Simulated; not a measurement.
# EuN (WC type): the equilibrium volume

At what volume is EuN (WC type) free of pressure? This structure was made by substitution into a known type, so it needn't be the compound's stable form.

Method: DFT r²SCAN, scalar-relativistic, plane waves, PAW (the target; the first runs use scalar-relativistic PBE).

4 further runs of the same task are left out: 1 that didn't finish, 3 set aside as unsound or not needed. Runs told in other sessions of the task aren't counted.

**1. The structure to begin with**

The structure is hexagonal, space group P-6m2 (No. 187). The conventional cell has a = 3.316 Å, b = 3.316 Å, c = 3.237 Å, α = 90.00°, β = 90.00°, γ = 120.00°. Eu (site symmetry -6m2) has 6 N at 2.51 Å in its first shell of neighbours. N (site symmetry -6m2) is surrounded by 6 Eu at 2.51 Å.

Structure file:

```
Eu N
1.0
     3.31638    0.00000    0.00000
    -1.65819    2.87207    0.00000
     0.00000    0.00000    3.23662
Eu N
1 1
Direct
  0.00000 0.00000 0.00000
  0.66667 0.33333 0.50000
```

Starting moments: Eu 6.00 μB.

**2. Full relaxation (PBE, 8×8×6 mesh)**

input.yaml reads:

```yaml
crystal:
  lattice:
    - [3.3163779277, 0.0, 0.0]
    - [-1.6581889639, 2.872067534, 0.0]
    - [0.0, 0.0, 3.2366205504]
  atoms:
    - { symbol: Eu, position: [0.0, 0.0, 0.0], spin: 6.0 }
    - { symbol: "N", position: [0.6666666667, 0.3333333333, 0.5] }
basis:
  ecutwfc: 420
  ecutrho_ratio: 4
kpoints:
  mp_grid: { grid: [8, 8, 6] }
hamiltonian:
  xc: pbe
scf:
  occupations: { method: gaussian, width: 0.05 }
output:
  forces: true
  stress: true
  eigenvalues: true
  populations: true
magnetization:
  spin_polarized: true
relax:
  f_tol: 0.03
  max_steps: 60
  cell: { stress_tol: 0.3 }
```

The run is started by

```
> dft run input.yaml --threads 2 --pin off --max-ram 2662MiB --backend cpu --events-out ev --progress --plain --runs-dir out
```

The program printed:

```text
Warning: where an SCF of this run starts from atoms to list the orders of its open shells, Eu (site 0, from 0) starts with 6.32 μB on its 4f shell, in the place of the 6.00 μB that the deck gives it: an open f shell starts with all that it can hold by Hund's first rule. To start from spheres of the given moment, type scf.initial_density.shell_occupations: []
Warning: RAYON_NUM_THREADS=2 ignored (pool sized by the plan → 2); use --threads N
Eu: projections on atomic orbitals take those of the free atom [Kr 4d10] 4f7 5s2 5p6 5d0 6s2, of charge +0.00 (hamiltonian.pseudopotentials.projection_atoms); the dataset's partial waves leave at most 1.0e-3 of an orbital's norm unspanned inside its sphere
Engine: dft, aarch64-unknown-linux-gnu
Pseudopotentials: kind: paw
Pseudopotential: Eu, paw, valence charge 17, recommended cutoff 420 eV (normal), Eu.paw
Pseudopotential: N, paw, valence charge 5, recommended cutoff 420 eV (normal), N.paw
Functional definition: PBE
  parameter kappa = 0.804
  parameter beta = 0.06672455060314922
  exchange = pbe_x(kappa = kappa, mu = beta*pi^2/3)
  correlation = pbe_c(beta = beta)
Crystal: 2 atoms, lattice volume = 30.828 Å³
Basis set: ecut = 420 eV, 611 PW (Γ), exchange–correlation on 48×48×48 points (8 copies of the dense FFT grid, shifted against one another)
Bands: 18, of which v1, the nominal top of the filled ones, is band 11 counted from 1 (10 counted from 0)
Symmetry: 12 space group operations
Space group: P-6m2 (ITA 187), of the structure as read, at distance tolerance 3.1e-5 Å
Magnetic group: BNS 187.209 (UNI 1439), of the structure as read, at distance tolerance 3.1e-5 Å
k-points: 40 of 384 (time reversal used)
Non-local potential: Eu, projectors of the file, l = 0: 3, l = 1: 2, l = 2: 2, l = 3: 3
Non-local potential: N, projectors of the file, l = 0: 2, l = 1: 2, l = 2: 1
PAW form: soft (Blöchl's): semilocal exchange-correlation on the pseudo side does not see the compensation charge
PAW one-centre angular grid: Eu, 590 points (default); XC on 64 Gauss nodes
PAW one-centre angular grid: N, 110 points (default); XC on 64 Gauss nodes
Initial density: superposition of atomic densities (chi_scale 0.1, normalization cell)
Starting moments: Σ|m| = 6 μB on 1 of 2 sites
Initial wavefunctions: pseudopotential atomic-orbital guess
Functional: x = pbe(κ = 0.804, μ = 0.2195149727645171), c = pbe(β = 0.06672455060314922)
SCF iter   1: F=—  HF=-9153.535738 eV  |F-HF|=—  |Δ(HF+E_count)|=         —  Δρ=8.08e-2 (↑7.12e-2 ↓8.08e-2)  dr2=1.01e1  dr2_m=9.67e-2  M=6.000 μB ∫|m|=6.267 μB  β_m=0.30  ethr=3.10e-3  ⟨swp⟩=5.6  Hψ=6147  notcnv=0
Mixer restart at iter 1: flushing history
preconditioner: auto → none  [metal: Δε(μ)=0.004 eV  Ē_g=11.852 eV  σ=0.050 eV  W_gap=0.04  n_scr=8 (ndim 8)  ℏωp=29.9 eV  f_vac=0.000  D(μ)=5.97/eV (n_scr^D=108)  sad-step TF]
SCF iter   2: F=—  HF=-9152.019548 eV  |F-HF|=—  |Δ(HF+E_count)|=    1.52e0  Δρ=4.34e-2 (↑2.81e-2 ↓4.34e-2)  dr2=2.48e0  dr2_m=6.22e-2  M=6.000 μB ∫|m|=6.422 μB  β_m=0.42  ethr=3.10e-3  ⟨swp⟩=2.8  Hψ=3266  notcnv=0  defer=75
SCF iter   3: F=—  HF=-9151.527731 eV  |F-HF|=—  |Δ(HF+E_count)|=   4.92e-1  Δρ=2.11e-2 (↑2.11e-2 ↓1.40e-2)  dr2=1.30e-1  dr2_m=3.41e-2  M=6.000 μB ∫|m|=6.629 μB  β_m=0.55  ethr=3.10e-3  ⟨swp⟩=2.7  Hψ=2874  notcnv=0  defer=76
SCF iter   4: F=—  HF=-9151.586447 eV  |F-HF|=—  |Δ(HF+E_count)|=         —  Δρ=1.38e-2 (↑1.38e-2 ↓7.30e-3)  dr2=3.08e-2  dr2_m=2.50e-2  M=6.000 μB ∫|m|=6.758 μB  β_m=0.55  ethr=5.90e-4  ⟨swp⟩=2.6  Hψ=2992  notcnv=0  defer=80
Mixer restart at iter 4: flushing history
SCF iter   5: F=—  HF=-9151.629015 eV  |F-HF|=—  |Δ(HF+E_count)|=   4.26e-2  Δρ=4.66e-3 (↑4.15e-3 ↓4.66e-3)  dr2=2.74e-3  dr2_m=4.77e-3  M=6.000 μB ∫|m|=6.778 μB  β_m=0.57  ethr=1.40e-4  ⟨swp⟩=3.0  Hψ=3274  notcnv=0  defer=80
SCF iter   6: F=—  HF=-9151.635189 eV  |F-HF|=—  |Δ(HF+E_count)|=   6.17e-3  Δρ=7.93e-3 (↑7.93e-3 ↓2.14e-3)  dr2=1.23e-2  dr2_m=6.36e-3  M=6.000 μB ∫|m|=6.835 μB  β_m=0.57  ethr=1.24e-5  ⟨swp⟩=2.1  Hψ=3128  notcnv=0  defer=81
SCF iter   7: F=—  HF=-9151.656171 eV  |F-HF|=—  |Δ(HF+E_count)|=   2.10e-2  Δρ=2.76e-3 (↑2.76e-3 ↓2.22e-3)  dr2=2.05e-3  dr2_m=9.36e-4  M=6.000 μB ∫|m|=6.879 μB  β_m=0.58  ethr=1.24e-5  ⟨swp⟩=2.9  Hψ=3173  notcnv=0  defer=81
SCF iter   8: F=—  HF=-9151.661225 eV  |F-HF|=—  |Δ(HF+E_count)|=   5.05e-3  Δρ=1.46e-3 (↑1.46e-3 ↓5.35e-4)  dr2=7.63e-4  dr2_m=1.50e-4  M=6.000 μB ∫|m|=6.904 μB  β_m=0.72  ethr=9.34e-6  ⟨swp⟩=2.0  Hψ=3048  notcnv=0  defer=81
SCF iter   9: F=—  HF=-9151.663295 eV  |F-HF|=—  |Δ(HF+E_count)|=   2.07e-3  Δρ=6.19e-4 (↑6.19e-4 ↓6.89e-5)  dr2=9.04e-5  dr2_m=2.81e-5  M=6.000 μB ∫|m|=6.918 μB  β_m=0.84  ethr=3.47e-6  ⟨swp⟩=2.1  Hψ=2706  notcnv=0  defer=81
SCF iter  10: F=—  HF=-9151.662705 eV  |F-HF|=—  |Δ(HF+E_count)|=   5.90e-4  Δρ=7.95e-5 (↑7.95e-5 ↓4.44e-5)  dr2=1.13e-6  dr2_m=8.06e-7  M=6.000 μB ∫|m|=6.923 μB  β_m=0.92  ethr=4.11e-7  ⟨swp⟩=2.3  Hψ=2711  notcnv=0  defer=81
SCF iter  11: F=—  HF=-9151.662711 eV  |F-HF|=—  |Δ(HF+E_count)|=   6.67e-6  Δρ=1.84e-5 (↑1.84e-5 ↓1.22e-5)  dr2=1.56e-7  dr2_m=3.25e-8  M=6.000 μB ∫|m|=6.923 μB  β_m=0.87  ethr=5.15e-9  ⟨swp⟩=3.0  Hψ=2637  notcnv=0  defer=81
SCF iter  12: F=—  HF=-9151.662712 eV  |F-HF|=—  |Δ(HF+E_count)|=   2.56e-8  Δρ=4.35e-6 (↑4.35e-6 ↓1.85e-6)  dr2=8.16e-9  dr2_m=1.38e-9  M=6.000 μB ∫|m|=6.923 μB  β_m=0.94  ethr=7.10e-10  ⟨swp⟩=2.1  Hψ=2284  notcnv=0  defer=81
SCF iter  13: F=-9151.662712 eV  HF=-9151.662712 eV  |F-HF|=5.58e-9  |Δ(HF+E_count)|=   2.68e-9  Δρ=4.02e-6 (↑4.02e-6 ↓3.63e-7)  dr2=5.69e-9  dr2_m=1.03e-9  M=6.000 μB ∫|m|=6.923 μB  ethr=3.71e-11  ⟨swp⟩=6.2  Hψ=6211  notcnv=0
SCF 1 converged in 13 iterations: F = -9151.662712 eV  dr2 = 5.69e-9
relax step   1: F+E_penalty+E_count = -9151.66271152 eV  Δ(F+E_penalty+E_count) = +0.000e0 eV  max|allowed force component| = 2.776e-17 eV/Å  Δτ_max = 0.0000 Å  P = +3.816 GPa  Ω = 30.828 Å³  (13 SCF iters, dr2 threshold 1.00e-7 eV, accepted)
[... 17 lines left out ...]
relax step   2: F+E_penalty+E_count = -9151.73164918 eV  Δ(F+E_penalty+E_count) = -6.894e-2 eV  max|allowed force component| = 1.388e-17 eV/Å  Δτ_max = 0.0000 Å  P = -0.085 GPa  Ω = 32.273 Å³  energy of the carried Pulay correction = -2.841e-3 eV  (9 SCF iters, dr2 threshold 2.00e-7 eV, accepted)
[... 14 lines left out ...]
relax step   3: F+E_penalty+E_count = -9151.74733694 eV  Δ(F+E_penalty+E_count) = -1.569e-2 eV  max|allowed force component| = 2.776e-17 eV/Å  Δτ_max = 0.0000 Å  P = +0.183 GPa  Ω = 32.071 Å³  energy of the carried Pulay correction = -2.455e-3 eV  (9 SCF iters, dr2 threshold 2.00e-7 eV, accepted)
[... 10 lines left out ...]
relax step   4: F+E_penalty+E_count = -9151.74731653 eV  Δ(F+E_penalty+E_count) = +2.041e-5 eV  max|allowed force component| = 1.850e-17 eV/Å  Δτ_max = 0.0000 Å  P = +0.048 GPa  Ω = 32.107 Å³  energy of the carried Pulay correction = -2.526e-3 eV  (6 SCF iters, dr2 threshold 2.00e-7 eV, accepted)
[... 14 lines left out ...]
relax step   5: F+E_penalty+E_count = -9151.75146204 eV  Δ(F+E_penalty+E_count) = -4.146e-3 eV  max|allowed force component| = 3.238e-17 eV/Å  Δτ_max = 0.0000 Å  P = +0.212 GPa  Ω = 32.107 Å³  stress off target by 2.93e-1 GPa  SCF on the basis re-selected at this cell (its energy is not comparable with the rows above)  (10 SCF iters)
basis re-selected at this cell: Δ(F+E_penalty+E_count) = -4.146e-3 eV, ΔP = +0.164 GPa vs the last step (what re-selecting the basis moved, of the pressure what is left beyond the Pulay correction that the steps carried, after the strain that the cell walked since its last selection, with what the two solves' SCF thresholds leave and, on support functions, any second-order correction that the steps lacked; it is no measure of the basis error at this ecutwfc). This SCF's stress stands 2.93e-1 GPa from its target on what of the cell is left free (relax.cell.stress_tol is 3.00e-1 GPa) and its largest allowed force component is 3.24e-17 eV/Å (relax.f_tol is 3.00e-2 eV/Å): within both
SCF converged after 10 iterations
Magnetization: 6.0001 μB (14.0001 up, 7.9999 down)
Absolute magnetization: 6.9244 μB (∫|ρ↑−ρ↓|, with the PAW one-centre terms)
Spin contamination: 0.3109 ħ² per cell (⟨S²⟩ above its minimum at these occupations)
Per-site moments (μB) at R_I (Å): [(6.233845955820531, 1.0435786289408366), (-0.4504825849971865, 1.0435786289408366)]
Free energy (F): -9151.751462 eV
Harris-Foulkes:  -9151.751462 eV  (|F-HF|=3.64e-12)
Internal energy: -9151.746860 eV  (E = F + TS)
E sigma→0 (E₀):  -9151.749161 eV
Entropy (-TS):   -0.004602 eV (-2.301 meV/atom)
Fermi energy:    13.530460 eV
--- Per-component energies (eV) ---
  E_band       = 71.082029
  E_kinetic    = 493.488934
  E_local      = -1773.989539  (includes V_loc(G=0)·N_el)
  E_nonlocal   = 492.076662
  E_hartree    = 684.480835
  E_xc         = -244.621916
  E_vxc        = -288.623835  (∫ρ·V_xc dr)
  E_paw        = -6500.337806  (= ΣΔE_a)
  E_vpaw       = -220.832035  (= ΣTr[D̂ρ^β])
  E_aug_tail   = 0.000091  (compensation charges beyond the density's cutoff)
  E_ewald      = -2302.844120
  E_smearing   = -0.004602  (= −TS)
  E_closure    = -0.000000  (closes the sum)
  Σ components = -9151.751462   (vs F -9151.751462, Δ=0.00e0)
--- Forces (eV/Å), atoms counted from 1 ---
  atom   1  Eu    -0.00000000     0.00000000    -0.00000000
  atom   2  N     -0.00000000     0.00000000    -0.00000000
  max |Σ_I F_I| component: 8.33e-17 eV/Å
--- Stress (GPa, compression-positive) ---
        0.292865       0.000000       0.000000
        0.000000       0.292865      -0.000000
        0.000000      -0.000000       0.049741
  P = ⅓ Tr σ = 0.2118 GPa (2.118 kbar)
--- Band table (eV; the first three rows and the last of 80) ---
  k-point 0 ↑: bands = ["-27.3730", "-5.5090", "-5.5090", "-5.3071", "0.9887", "12.1985", "12.1985", "12.6334", "12.7242", "13.0584", "13.0584", "13.1772", "13.1772", "13.2381", "13.8935", "14.7403", "17.0764", "19.9440"]
  k-point 1 ↑: bands = ["-27.3361", "-5.8357", "-5.4659", "-5.4659", "1.4752", "12.0462", "12.1615", "12.1615", "12.7573", "13.0085", "13.0085", "13.1418", "13.2389", "13.4718", "13.4718", "16.0403", "17.9892", "18.6890"]
  k-point 2 ↑: bands = ["-27.2610", "-6.7236", "-5.3782", "-5.3782", "2.3657", "10.5200", "12.0987", "12.0987", "12.8165", "12.9093", "13.0810", "13.0810", "13.2405", "13.8630", "13.8630", "17.4750", "17.4750", "18.1750"]
  k-point 39 ↓: bands = ["-24.2418", "-4.6489", "-4.1810", "-3.8118", "1.0603", "9.9592", "11.5174", "13.1702", "17.2549", "17.3001", "17.4038", "17.4345", "17.6191", "17.6907", "17.8028", "18.4774", "20.5090", "22.3523"]
--- Relaxed structure (4 steps of the walk, 4 accepted, 1 SCFs on fresh bases) ---
  F+E_penalty+E_count = -9151.75146204 eV   max|allowed force component| = 3.238e-17 eV/Å   (the final SCF, on the basis selected at the relaxed cell)
  cell:  # Å, volume = 32.1072 Å³
    - [3.4365797518073378, 2.9913743972569844e-11, -1.6974869281720237e-34]
    - [-1.718289875929575, 2.976165367181419, 2.3188102665005877e-34]
    - [-1.6566631413917204e-34, 1.6566631413917204e-34, 3.139195903922276]
  atoms:
    - { symbol: Eu, position: [-3.7007434155248937e-17, -1.117621087013819e-34, 0.0] }
    - { symbol: N, position: [0.6666666666666666, 0.33333333333333326, 0.49999999999999994] }
--- Löwdin populations: 2 sites ---
  site symbol       q [e]    m [muB]
     0     Eu     16.5434     6.5216
     1      N      5.4227    -0.5332
  spilling = 0.001543 (of n_electrons = 22.000000)
```

Run time: 15 s. Hardware: 2 threads of Arm Neoverse V2, shared host; peak memory 0.34 GiB.

Step by step:

| step | energy from step 1 (meV/atom) | largest force component (eV/Å) | pressure (GPa) | volume (Å³/atom) |
| --- | --- | --- | --- | --- |
| 1 | 0.0 | 0.000 | 3.82 | 15.414 |
| 2 | -34.5 | 0.000 | -0.08 | 16.137 |
| 3 | -42.3 | 0.000 | 0.18 | 16.035 |
| 4 | -42.3 | 0.000 | 0.05 | 16.054 |
| 5 | -44.4 | 0.000 | 0.21 | 16.054 |

Step 1 is the start. Step 5 repeats the geometry before it on a plane-wave basis chosen anew for the final cell, which shifts the energy by -2.1 meV/atom. The run keeps the 12 symmetry operations that it found, so it can't reach a distortion that breaks them.

In short: volume 16.054 Å³/atom, pressure 0.21 GPa, metallic, spin moments in the atoms' spheres Eu 6.23; N -0.45 μB.

**3. First run at r²SCAN**

input.yaml reads:

```yaml
crystal:
  lattice:
    - [3.4365797518, 0.0, 0.0]
    - [-1.7182898759, 2.9761653672, 0.0]
    - [0.0, 0.0, 3.1391959039]
  atoms:
    - { symbol: Eu, position: [0.0, 0.0, 0.0], spin: 6.0 }
    - { symbol: "N", position: [0.6666666667, 0.3333333333, 0.5] }
basis:
  ecutwfc: 500
  ecutrho_ratio: 4
kpoints:
  mp_grid: { grid: [12, 12, 12] }
hamiltonian:
  xc: r2scan
scf:
  occupations: { method: gaussian, width: 0.05 }
output:
  forces: true
  stress: true
  eigenvalues: true
  populations: true
magnetization:
  spin_polarized: true
relax:
  f_tol: 0.02
  max_steps: 40
  cell: { stress_tol: 0.2, fix: [volume] }
```

The run is started by

```
> dft run input.yaml --threads 2 --pin off --max-ram 2662MiB --backend cpu --events-out ev --progress --plain --runs-dir out
```

The program printed, shortened:

```text
Warning: where an SCF of this run starts from atoms to list the orders of its open shells, Eu (site 0, from 0) starts with 6.32 μB on its 4f shell, in the place of the 6.00 μB that the deck gives it: an open f shell starts with all that it can hold by Hund's first rule. To start from [...]
Warning: RAYON_NUM_THREADS=2 ignored (pool sized by the plan → 2); use --threads N
[...]
  F+E_penalty+E_count = -9166.56288606 eV   max|allowed force component| = 9.252e-18 eV/Å   (the final SCF, on the basis selected at the relaxed cell)
  cell:  # Å, volume = 32.1072 Å³
    - [3.4393450864831787, 2.2212375228673456e-33, 0.0]
    - [-1.7196725432415894, 2.9785602172756196, 0.0]
    - [0.0, 0.0, 3.1341499214739605]
  atoms:
    - { symbol: Eu, position: [-3.700743415524894e-17, -1.725647788809885e-34, 0.0] }
    - { symbol: N, position: [0.6666666666666666, 0.3333333333333333, 0.49999999999999994] }
--- Löwdin populations: 2 sites ---
  site symbol       q [e]    m [muB]
     0     Eu     16.4899     6.6156
     1      N      5.4710    -0.6309
  spilling = 0.001780 (of n_electrons = 22.000000)
```

Wall time 86 s (2 threads of Arm Neoverse V2, shared host); peak memory 0.6 GiB.

How the relaxation went:

| step | energy from step 1 (meV/atom) | largest force component (eV/Å) | pressure (GPa) | volume (Å³/atom) |
| --- | --- | --- | --- | --- |
| 1 | 0.0 | 0.000 | -0.20 | 16.054 |
| 2 | 0.2 | 0.000 | -0.07 | 16.054 |
| 3 | 0.0 | 0.000 | -0.16 | 16.054 |
| 4 | 0.0 | 0.000 | -0.16 | 16.054 |

Step 1 is the start. Step 2 was tried and not accepted. Step 4 repeats the geometry before it on a plane-wave basis chosen anew for the final cell, which leaves the energy as it was.

This gives: volume 16.054 Å³/atom, pressure -0.16 GPa, metallic, spin moments in the atoms' spheres Eu 6.32; N -0.54 μB.

(Continued in part 2 of 3.)
